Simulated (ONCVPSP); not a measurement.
**Pseudopotential generation for Cm: ONCV, PBE**

Task: generate the file, and judge it by its errors in other configurations, its logarithmic derivatives, its ghosts and its cutoff.

Program: ONCVPSP 4.0.1.1 (patched build). Reference atom: PBE, scalar-relativistic, spherical and spin-unpolarised. All values are calculated.

## (1) The design

The settings as typed:

```
element                 : curium (Cm, Z = 96)
type                    : optimised norm-conserving Vanderbilt (ONCV)
frozen core             : [Xe] 4f14 5d10
valence charge          : 18
reference configuration : 5f7 6s2 6p6 6d1 7s2
partial waves           : 6s+7s: rc 2.40 bohr, ncon 4, nbas 9, qcut 4.2 1/bohr, 2 projectors; 6p: rc 2.10 bohr, ncon 3, nbas 8, qcut 6.5 1/bohr, 3 projectors, debl 3.1 Ha; 6d: rc 2.55 bohr, ncon 4, nbas 8, qcut 3.4 1/bohr, 3 projectors, debl 2.3 Ha; 5f: rc 1.30 bohr, ncon 3, nbas 8, qcut 15.9 1/bohr, 1 projector
local potential         : polynomial inside 1.10 bohr (lpopt 3, dvloc0 6 Ha)
core correction         : Teter function fitted to the true core (icmod 2), fcfact 0.2
```

The outer shells as boxes (Hund's rule for the drawing; the calculation is spin-unpolarised):

```
[Xe] core
4f [↑↓][↑↓][↑↓][↑↓][↑↓][↑↓][↑↓]
5d [↑↓][↑↓][↑↓][↑↓][↑↓]
5f [↑ ][↑ ][↑ ][↑ ][↑ ][↑ ][↑ ]
6s [↑↓]
6p [↑↓][↑↓][↑↓]
6d [↑ ][  ][  ][  ][  ]
7s [↑↓]
```

An earlier all-electron run gives the scale for the radii.

All-electron outer shells of the reference configuration (PBE, scalar-relativistic, ld1.x):

```csv
shell,level (eV),outermost node (bohr),outermost maximum (bohr)
5d,-121.04,0.40,0.73
6s,-56.05,0.72,1.23
6p,-25.95,0.82,1.49
5f,-6.80,0.40,0.91
7s,-4.53,1.60,3.23
6d,-2.01,0.98,2.25
7p,-1.11,2.06,4.82
```

## (2) Generation

Cm.dat reads:

```
# ATOM AND REFERENCE CONFIGURATION
# atsym  z   nc   nv     iexc    psfile
  Cm 96.00   13    5        4      upf
#
#   n    l    f
    1    0    2.00
    2    0    2.00
    2    1    6.00
    3    0    2.00
    3    1    6.00
    3    2   10.00
    4    0    2.00
    4    1    6.00
    4    2   10.00
    4    3   14.00
    5    0    2.00
    5    1    6.00
    5    2   10.00
    5    3    7.00
    6    0    2.00
    6    1    6.00
    6    2    1.00
    7    0    2.00
#
# PSEUDOPOTENTIAL AND OPTIMIZATION
# lmax
    3
#
#   l,   rc,      ep,       ncon, nbas, qcut
    0    2.40    0.00    4    9    4.20
    1    2.10    0.00    3    8    6.50
    2    2.55    0.00    4    8    3.40
    3    1.30    0.00    3    8   15.90
#
# LOCAL POTENTIAL
# lloc, lpopt,  rc(5),   dvloc0
    4    3    1.10    6.00
#
# VANDERBILT-KLEINMAN-BYLANDER PROJECTORs
# l, nproj, debl
    0    2    3.20
    1    3    3.10
    2    3    2.30
    3    1    0.70
#
# MODEL CORE CHARGE
# icmod, fcfact, rcfact
    2    0.20    0.70
#
# LOG DERIVATIVE ANALYSIS
# epsh1, epsh2, depsh
   -4.00    5.00    0.02
#
# OUTPUT GRID
# rlmax, drl
    6.00    0.01
#
# TEST CONFIGURATIONS
# ncnf
    4
# nvcnf
#   n    l    f
    5
    5    3    7.00
    6    0    2.00
    6    1    6.00
    6    2    1.00
    7    0    1.00
#
    5
    5    3    7.00
    6    0    2.00
    6    1    6.00
    6    2    1.00
    7    0    0.00
#
    5
    5    3    7.00
    6    0    2.00
    6    1    6.00
    6    2    0.00
    7    0    0.00
#
    5
    5    3    7.00
    6    0    2.00
    6    1    6.00
    6    2    2.00
    7    0    0.00
#
```

Launch:

```sh
$ oncvpsp.x < Cm.dat > Cm.out
```

What the program wrote to Cm.out (without the consistency checks and plot data):

```text
ONCVPSP  (Optimized Norm-Conservinng Vanderbilt PSeudopotential)
scalar-relativistic version 4.0.1.1, modified

#   n    l    f        energy (Ha)
    1    0    2.00    -4.7401446E+03
    2    0    2.00    -9.0109618E+02
    2    1    6.00    -7.3588666E+02
    3    0    2.00    -2.3071916E+02
    3    1    6.00    -1.8536744E+02
    3    2   10.00    -1.4883270E+02
    4    0    2.00    -6.0355105E+01
    4    1    6.00    -4.5581797E+01
    4    2   10.00    -3.1686437E+01
    4    3   14.00    -1.7283674E+01
    5    0    2.00    -1.3756149E+01
    5    1    6.00    -9.0951791E+00
    5    2   10.00    -4.4482646E+00
    5    3    7.00    -2.4988151E-01
    6    0    2.00    -2.0598901E+00
    6    1    6.00    -9.5364642E-01
    6    2    1.00    -7.3749538E-02
    7    0    2.00    -1.6635620E-01

Reference configufation results
  iterations    31
  all-electron total energy (Ha)   -3.12256561D+04

Begin loop to  construct optimized pseudo wave functions
and semi-local pseudopoentials for all angular momenta

Calculating optimized projector #   1

 for l=   0

    Fraction of norm inside rc  0.981015
    Optimizing pswf for qcut=   4.21 a_B^-1,  ecut=   8.84 Ha
    Residual kinetic energy error=  4.92D-05 Ha

    Energy error per electron        Cutoff
         Ha          eV             Ha
         0.01000     0.27211        2.78
         0.00100     0.02721        5.06
         0.00010     0.00272        8.18
         0.00001     0.00027       35.76

Calculating optimized projector #   2

 for l=   0

    Fraction of norm inside rc  0.110211
    Optimizing pswf for qcut=   4.21 a_B^-1,  ecut=   8.84 Ha
    Residual kinetic energy error=  1.27D-04 Ha

    Energy error per electron        Cutoff
         Ha          eV             Ha
         0.01000     0.27211        2.47
         0.00100     0.02721        6.34
         0.00010     0.00272        9.59
         0.00001     0.00027       43.51

   Wellstate for l =  1  n =  8
     eigenvalue =   2.1464
     asymptotic potential =   2.6464
     half-point radius =  3.6094

   Wellstate for l =  1  n =  9
     eigenvalue =   5.2464
     asymptotic potential =   5.7464
     half-point radius =  3.3432

Calculating optimized projector #   1

 for l=   1

    Fraction of norm inside rc  0.794685
    Optimizing pswf for qcut=   6.51 a_B^-1,  ecut=  21.18 Ha
    Residual kinetic energy error=  6.63D-07 Ha

    Energy error per electron        Cutoff
         Ha          eV             Ha
         0.01000     0.27211        9.72
         0.00100     0.02721       13.74
         0.00010     0.00272       16.53
         0.00001     0.00027       18.88

Calculating optimized projector #   2

 for l=   1

    Fraction of norm inside rc  0.135684
    Optimizing pswf for qcut=   6.51 a_B^-1,  ecut=  21.18 Ha
    Residual kinetic energy error=  8.62D-06 Ha

    Energy error per electron        Cutoff
         Ha          eV             Ha
         0.01000     0.27211       11.23
         0.00100     0.02721       15.70
         0.00010     0.00272       18.75
         0.00001     0.00027       21.03

Calculating optimized projector #   3

 for l=   1

    Fraction of norm inside rc  0.139400
    Optimizing pswf for qcut=   6.51 a_B^-1,  ecut=  21.18 Ha
    Residual kinetic energy error=  1.15D-04 Ha

    Energy error per electron        Cutoff
         Ha          eV             Ha
         0.01000     0.27211       14.22
         0.00100     0.02721       17.10
         0.00010     0.00272       22.34
         0.00001     0.00027       57.08

   Wellstate for l =  2  n =  8
     eigenvalue =   2.2263
     asymptotic potential =   2.7263
     half-point radius =  4.2192

   Wellstate for l =  2  n =  9
     eigenvalue =   4.5263
     asymptotic potential =   5.0263
     half-point radius =  3.9820

Calculating optimized projector #   1

 for l=   2

    Fraction of norm inside rc  0.396829
    Optimizing pswf for qcut=   3.40 a_B^-1,  ecut=   5.77 Ha
    Residual kinetic energy error=  5.75D-04 Ha

    Energy error per electron        Cutoff
         Ha          eV             Ha
         0.01000     0.27211        3.91
         0.00100     0.02721        5.40
         0.00010     0.00272        9.66
         0.00001     0.00027       29.42

Calculating optimized projector #   2

 for l=   2

    Fraction of norm inside rc  0.191590
    Optimizing pswf for qcut=   3.40 a_B^-1,  ecut=   5.77 Ha
    Residual kinetic energy error=  7.26D-03 Ha

    Energy error per electron        Cutoff
         Ha          eV             Ha
         0.01000     0.27211        5.54
         0.00100     0.02721        6.99
         0.00010     0.00272       16.25
         0.00001     0.00027       40.63

Calculating optimized projector #   3

 for l=   2

    Fraction of norm inside rc  0.190106
    Optimizing pswf for qcut=   3.40 a_B^-1,  ecut=   5.77 Ha
    Residual kinetic energy error=  4.87D-01 Ha

    Energy error per electron        Cutoff
         Ha          eV             Ha
         0.01000     0.27211        8.54
         0.00100     0.02721       11.67
         0.00010     0.00272       22.50
         0.00001     0.00027       43.36

Calculating optimized projector #   1

 for l=   3

    Fraction of norm inside rc  0.641197
    Optimizing pswf for qcut=  15.90 a_B^-1,  ecut= 126.40 Ha
    Residual kinetic energy error=  6.31D-09 Ha

    Energy error per electron        Cutoff
         Ha          eV             Ha
         0.01000     0.27211       57.59
         0.00100     0.02721       71.32
         0.00010     0.00272       82.96
         0.00001     0.00027       92.97

Construct Vanderbilt / Kleinmman-Bylander projectors

B matrix Hermiticity error, ll=   0
   1   2    2.0960E-04

  Orthonormal projector coefficients  9.1890E+00  1.5426E+00

B matrix Hermiticity error, ll=   1
   1   2   -4.1114E-04
   1   3    6.8052E-04
   2   3    3.1164E-04

  Orthonormal projector coefficients  1.2069E+01  2.8278E+00  2.9603E-01

B matrix Hermiticity error, ll=   2
   1   2   -1.4929E-04
   1   3    2.0552E-04
   2   3    2.3085E-04

  Orthonormal projector coefficients  7.5933E+00  1.5131E+00  1.6807E-01

Model core correction analysis
  based on d2Exc/dn_idn_j

d2excae - all-electron derivatives

   -1.573484D-02   -1.537837D-02   -1.148866D-02   -3.873348D-03
   -1.951590D-03
   -1.537820D-02   -2.237477D-02   -1.769482D-02   -4.355264D-03
   -1.338604D-03
   -1.148846D-02   -1.769476D-02   -1.992043D-02   -9.036160D-03
   -3.172089D-03
   -3.873200D-03   -4.355156D-03   -9.036036D-03   -1.626891D-02
   -1.696286D-02
   -1.951287D-03   -1.338397D-03   -3.171348D-03   -1.696037D-02
   -2.337618D-02

d2excps - pseudofunction derivatives with no core correction

   -2.960443D-02   -2.603050D-02   -1.567036D-02   -4.415137D-03
   -2.711484D-03
   -2.602911D-02   -3.114307D-02   -1.714716D-02   -4.455935D-03
   -2.369065D-03
   -1.567034D-02   -1.714706D-02   -2.082179D-02   -9.354936D-03
   -3.194738D-03
   -4.415004D-03   -4.455826D-03   -9.354835D-03   -1.633837D-02
   -1.700070D-02
   -2.711226D-03   -2.368533D-03   -3.193987D-03   -1.699822D-02
   -2.348624D-02

rms 2nd derivative error    4.633162E-03

amplitude prefactor, scale prefactor
    6.1200    1.2482

d2excps - pseudofunction derivatives with core correction

   -1.928324D-02   -1.785056D-02   -1.321960D-02   -4.223365D-03
   -2.069060D-03
   -1.785055D-02   -1.836254D-02   -1.502999D-02   -4.303281D-03
   -1.264829D-03
   -1.321941D-02   -1.502980D-02   -1.987518D-02   -9.308275D-03
   -3.063883D-03
   -4.223217D-03   -4.303164D-03   -9.308151D-03   -1.634835D-02
   -1.698899D-02
   -2.068755D-03   -1.264616D-03   -3.063137D-03   -1.698651D-02
   -2.338359D-02

rms 2nd derivative error    1.569449E-03

Pseudoatom total energy  -97.184597

Diagnostic tests using Vanderbilt-Kleinman-Bylander pseudopotentials
  1 or more projectors used as specified by nproj input data

   l    rcore       rmatch      e in        delta e   norm test  slope test

   0   2.4004725   2.4733561  -2.0598901   0.0000008   1.0001447   1.0001310
   0   2.4004725   2.4733561  -0.1663562   0.0000015   0.9999616   0.9999504

   1   2.1044624   2.1683584  -0.9536464   0.0000069   1.0001279   1.0001468
   1   2.1044624   2.1683584   2.1463536   0.0000930   1.0003008   1.0003008
   1   2.1044624   2.1683584   5.2463536   0.0000351   1.0005291   1.0005291

   2   2.5637432   2.6415840  -0.0737495   0.0000007   1.0000341   1.0000402
   2   2.5637432   2.6415840   2.2262505   0.0000357   1.0002184   1.0002184
   2   2.5637432   2.6415840   4.5262505   0.0000156   1.0003911   1.0003911

   3   1.3040754   1.3436700  -0.2498815   0.0000185   1.0000092   0.9999843

 Testing for bound ghosts
   n   l    E NL Schr. Eq   E Basis Diag.   E Cutoff

   1   0       -2.059889       -2.059862     61.09
       0                       -0.259785     61.09  WARNING - GHOST(-)
   2   0       -0.166355       -0.154407     61.09

   2   1       -0.953640       -0.953628     89.38

   3   2       -0.073749       -0.068750     67.30

   4   3       -0.249863       -0.244746    174.03

 Testing for highly-localized positive-energy ghosts
       l    <radius>/rc     E Basis Diag.   E Cutoff

       1        0.454858        8.540065     89.38  WARNING - GHOST(+)

       2        0.858359        9.017740     67.30  WARNING - GHOST(+)

Test configuration 0

   n   l     f        eae           eps        diff
   1   0  2.0000-4740.14456048
   2   0  2.0000 -901.09617575
   2   1  6.0000 -735.88666350
   3   0  2.0000 -230.71916130
   3   1  6.0000 -185.36743884
   3   2 10.0000 -148.83270103
   4   0  2.0000  -60.35510509
   4   1  6.0000  -45.58179679
   4   2 10.0000  -31.68643659
   4   3 14.0000  -17.28367390
   5   0  2.0000  -13.75614870
   5   1  6.0000   -9.09517914
   5   2 10.0000   -4.44826456
   5   3  7.0000   -0.24988151   -0.24986303    1.85D-05
   6   0  2.0000   -2.05989006   -2.05988927    7.92D-07
   6   1  6.0000   -0.95364642   -0.95363953    6.89D-06
   6   2  1.0000   -0.07374954   -0.07374881    7.29D-07
   7   0  2.0000   -0.16635620   -0.16635475    1.46D-06

    Total energies and differences
      AE_ref= -3.12256561D+04  AE_tst= -3.12256561D+04  dif=  0.00D+00
      PS_ref= -9.71845973D+01  PS_tst= -9.71845973D+01  dif= -4.26D-14
      PSP excitation error=  4.26D-14

Test configuration 1

   n   l     f        eae           eps        diff
   1   0  2.0000-4740.38169311
   2   0  2.0000 -901.33230017
   2   1  6.0000 -736.12279464
   3   0  2.0000 -230.95495246
   3   1  6.0000 -185.60323064
   3   2 10.0000 -149.06846491
   4   0  2.0000  -60.59098764
   4   1  6.0000  -45.81767896
   4   2 10.0000  -31.92229946
   4   3 14.0000  -17.51950372
   5   0  2.0000  -13.99198447
   5   1  6.0000   -9.33104959
   5   2 10.0000   -4.68413929
   5   3  7.0000   -0.48560175   -0.48655747   -9.56D-04
   6   0  2.0000   -2.29636862   -2.29739484   -1.03D-03
   6   1  6.0000   -1.18986085   -1.18968405    1.77D-04
   6   2  1.0000   -0.28776700   -0.28760629    1.61D-04
   7   0  1.0000   -0.36333840   -0.36342452   -8.61D-05

    Total energies and differences
      AE_ref= -3.12256561D+04  AE_tst= -3.12253936D+04  dif=  2.62D-01
      PS_ref= -9.71845973D+01  PS_tst= -9.69219312D+01  dif=  2.63D-01
      PSP excitation error= -2.05D-04

Test configuration 2

   n   l     f        eae           eps        diff
   1   0  2.0000-4740.65808961
   2   0  2.0000 -901.60723908
   2   1  6.0000 -736.39774501
   3   0  2.0000 -231.22917734
   3   1  6.0000 -185.87745222
   3   2 10.0000 -149.34267322
   4   0  2.0000  -60.86531688
   4   1  6.0000  -46.09200579
   4   2 10.0000  -32.19659781
   4   3 14.0000  -17.79373307
   5   0  2.0000  -14.26617465
   5   1  6.0000   -9.60530148
   5   2 10.0000   -4.95844782
   5   3  7.0000   -0.75912381   -0.76089102   -1.77D-03
   6   0  2.0000   -2.57127841   -2.57299528   -1.72D-03
   6   1  6.0000   -1.46269050   -1.46217192    5.19D-04
   6   2  1.0000   -0.53375787   -0.53328964    4.68D-04

    Total energies and differences
      AE_ref= -3.12256561D+04  AE_tst= -3.12249220D+04  dif=  7.34D-01
      PS_ref= -9.71845973D+01  PS_tst= -9.64500129D+01  dif=  7.35D-01
      PSP excitation error= -5.59D-04

Test configuration 3

psatom: WARNING lschvkbb convergence error n,l,iter=   3   2   3
ea(ii),et,emin,emax -7.374881E-02 -8.112369E-02 -8.112369E-02 -8.112369E-02
run_config: WARNING for fully non-local PS atom, stg. 1
 WARNING no output for configuration 4

Test configuration 4

   n   l     f        eae           eps        diff
   1   0  2.0000-4740.33953603
   2   0  2.0000 -901.28828756
   2   1  6.0000 -736.07876369
   3   0  2.0000 -230.91172891
   3   1  6.0000 -185.56002241
   3   2 10.0000 -149.02505764
   4   0  2.0000  -60.54786071
   4   1  6.0000  -45.77451576
   4   2 10.0000  -31.87908349
   4   3 14.0000  -17.47637652
   5   0  2.0000  -13.94859656
   5   1  6.0000   -9.28738465
   5   2 10.0000   -4.63967623
   5   3  7.0000   -0.44107210   -0.44406769   -3.00D-03
   6   0  2.0000   -2.24990710   -2.25414821   -4.24D-03
   6   1  6.0000   -1.14722214   -1.14686246    3.60D-04
   6   2  2.0000   -0.25982150   -0.25936087    4.61D-04

    Total energies and differences
      AE_ref= -3.12256561D+04  AE_tst= -3.12253144D+04  dif=  3.42D-01
      PS_ref= -9.71845973D+01  PS_tst= -9.68420241D+01  dif=  3.43D-01
      PSP excitation error= -9.24D-04
```

Wall time 8.9 s (1 thread of Neoverse-N1, shared host).

All-electron and pseudo partial waves u(r) = r·R(r), from the program's wave files:

```tsv
r (bohr)	6p AE	6p PS	6s AE	6s PS
0.128	-0.1725	0.0087	-0.1873	0.1593
0.255	0.3268	0.0358	0.3776	0.3124
0.382	-0.0738	0.0847	-0.2791	0.4554
0.510	-0.4505	0.1591	-0.5847	0.5843
0.638	-0.4218	0.2589	-0.2971	0.6935
0.765	-0.1402	0.3784	0.1954	0.7792
0.893	0.2057	0.5098	0.6283	0.8407
1.020	0.5030	0.6377	0.9032	0.8758
1.148	0.7180	0.7499	1.0300	0.8847
1.275	0.8470	0.8330	1.0446	0.8683
1.402	0.9060	0.8809	0.9886	0.8294
1.530	0.9125	0.8924	0.8929	0.7719
1.658	0.8822	0.8709	0.7806	0.7010
1.785	0.8291	0.8247	0.6673	0.6225
1.912	0.7631	0.7621	0.5606	0.5400
2.040	0.6908	0.6907	0.4639	0.4571
2.168	0.6177	0.6176	0.3798	0.3785
2.295	0.5476	0.5475	0.3089	0.3088
2.422	0.4818	0.4818	0.2495	0.2495
2.550	0.4209	0.4209	0.2001	0.2001
2.678	0.3660	0.3659	0.1598	0.1597
2.805	0.3173	0.3172	0.1273	0.1273
2.932	0.2742	0.2741	0.1012	0.1012
3.060	0.2360	0.2360	0.0800	0.0800
3.188	0.2027	0.2026	0.0632	0.0632
3.315	0.1739	0.1739	0.0499	0.0499
```

Densities times 4π (e/bohr³); a dash where the program caps the true core:

```tsv
r (bohr)	pseudo valence	true core	model core
0.128	3.432	–	56.55
0.382	6.359	–	44.61
0.638	14.14	–	27.35
0.893	12.38	26.74	12.74
1.148	8.15	5.249	4.278
1.402	5.141	0.9416	0.9384
1.658	3.007	0.164	0.1
1.912	1.643	0.02906	0.001096
2.168	0.875	0.005153	0.001204
2.422	0.4883	0.0009398	0.0003758
2.678	0.2925	0.0001712	4.953e-06
2.932	0.1903	3.199e-05	5.323e-05
3.188	0.1316	5.957e-06	5.699e-06
```

## (3) Transferability, from the output's test configurations

1 test gave no usable energy difference (5f7 6s2 6p6 6d0 7s0).

Excitation and ionisation energies from 5f7 6s2 6p6 6d1 7s2, with the error of the potential.

```csv
valence configuration,charge,ΔE all-electron (eV),error AE − PS (meV)
5f7 6s2 6p6 6d1 7s1,+1,7.142,-5.6
5f7 6s2 6p6 6d1 7s0,+2,19.974,-15
5f7 6s2 6p6 6d2 7s0,+1,9.297,-25
```

## (4) Logarithmic derivatives

Taken from the files of the generation run. The phase is arctan(r·R′/R) of the radial function R, unwrapped, with energies in Ha. A pole is an energy at which the radial function vanishes at the test radius. The pseudo phase is shifted by a multiple of π to meet the all-electron one at the reference energy. Levels narrower than the energy grid can be missing from the poles. The last column is the largest difference on the grid between −0.5 and +0.5 Ha.

```tsv
channel	radius (bohr)	reference (Ha)	poles AE	poles PS	window around the reference with phases within 0.05 rad (Ha)	largest difference near zero (rad)
s	2.43	-0.17	-1.95, 2.65	-1.95, -0.25, 2.67	-0.2 to 4.4	3.140
p	2.13	-0.95	-0.20	-0.20	the whole range	0.000
d	2.59	-0.07	0.75, 4.98	0.75, 4.98	the whole range	0.000
f	1.32	-0.25	1.65	1.67	below 4.9	0.001
```

Phases (rad) along the scan:

```tsv
E (Ha)	s AE	s PS	f AE	f PS
-3.98	1.367	4.509	1.146	1.147
-3.50	1.340	4.482	1.089	1.091
-3.02	1.294	4.435	1.009	1.010
-2.54	1.160	4.301	0.884	0.886
-2.06	-1.379	1.763	0.670	0.674
-1.58	-1.764	1.377	0.279	0.282
-1.10	-1.891	1.249	-0.330	-0.328
-0.62	-2.079	1.061	-0.862	-0.862
-0.14	-2.588	-2.588	-1.167	-1.167
0.34	-3.781	-3.774	-1.339	-1.339
0.82	-4.335	-4.330	-1.448	-1.447
1.30	-4.522	-4.518	-1.526	-1.524
1.78	-4.615	-4.612	-1.587	-1.583
2.26	-4.674	-4.672	-1.639	-1.633
2.74	-4.720	-4.719	-1.687	-1.679
3.22	-4.763	-4.763	-1.736	-1.724
3.70	-4.809	-4.816	-1.789	-1.772
4.18	-4.874	-4.898	-1.851	-1.826
4.66	-4.990	-5.100	-1.929	-1.890
```

## (5) Convergence and ghost test

Read off the output, the cutoffs (Ha) at which the residual kinetic energy of the hardest occupied pseudo-wave falls to 1 and 0.1 mHa per electron: 71 Ha and 83 Ha.

The program's own ghost test: GHOST(-) flagged for s at -7.1 eV; GHOST(+) flagged for p at 232.4 eV, d at 245.4 eV.

Cutoff (Ha) at which the first wave of each channel reaches a given error (Ha per electron):

```tsv
error	s	p	d	f
1.0e-02	2.8	9.7	3.9	57.6
3.2e-03	3.6	12.0	4.7	64.8
1.0e-03	5.1	13.7	5.4	71.3
3.2e-04	6.9	15.3	6.3	77.3
1.0e-04	8.2	16.5	9.7	83.0
3.2e-05	12.2	17.8	17.7	88.0
1.0e-05	35.8	18.9	29.4	93.0
```

## (6) Results

| quantity | value |
| --- | --- |
| cutoffs for 1 and 0.1 mHa per electron, occupied waves | 71 Ha and 83 Ha |
| bound ghosts | s at -7.07 eV |
| GHOST(+) flags | p at 232 eV, d at 245 eV |
| largest test error (AE − PS) | -25 meV, for 5f7 6s2 6p6 6d2 7s0 (1 test unsolved) |
| largest phase difference near zero energy, channels read | 3.140 rad |
| rms error of d²Exc/dn², without and with the model core | 4.63 and 1.57 mHa |

In words: It has a bound ghost (s), a state that the atom doesn't have, and that rules the file out. By total energies transferability is fair where solved: the largest error is 25 meV on 9.3 eV, for 5f7 6s2 6p6 6d2 7s0. Of the tests 1 gave no usable energy difference, which is a warning in itself. The potential is very hard: the looser tolerance needs 71 Ha. At the looser tolerance the 5f wave is the slowest; 6p needs 14 Ha. Near zero energy the largest phase difference among the channels read is 3.14 rad, in the s channel. A step near π is an extra or missing state, not a misfit of shape. The pseudo curves have a pole with no partner nearby in the atom's: s at -0.25 Ha. The program also flags highly localised states, GHOST(+) (p, d).
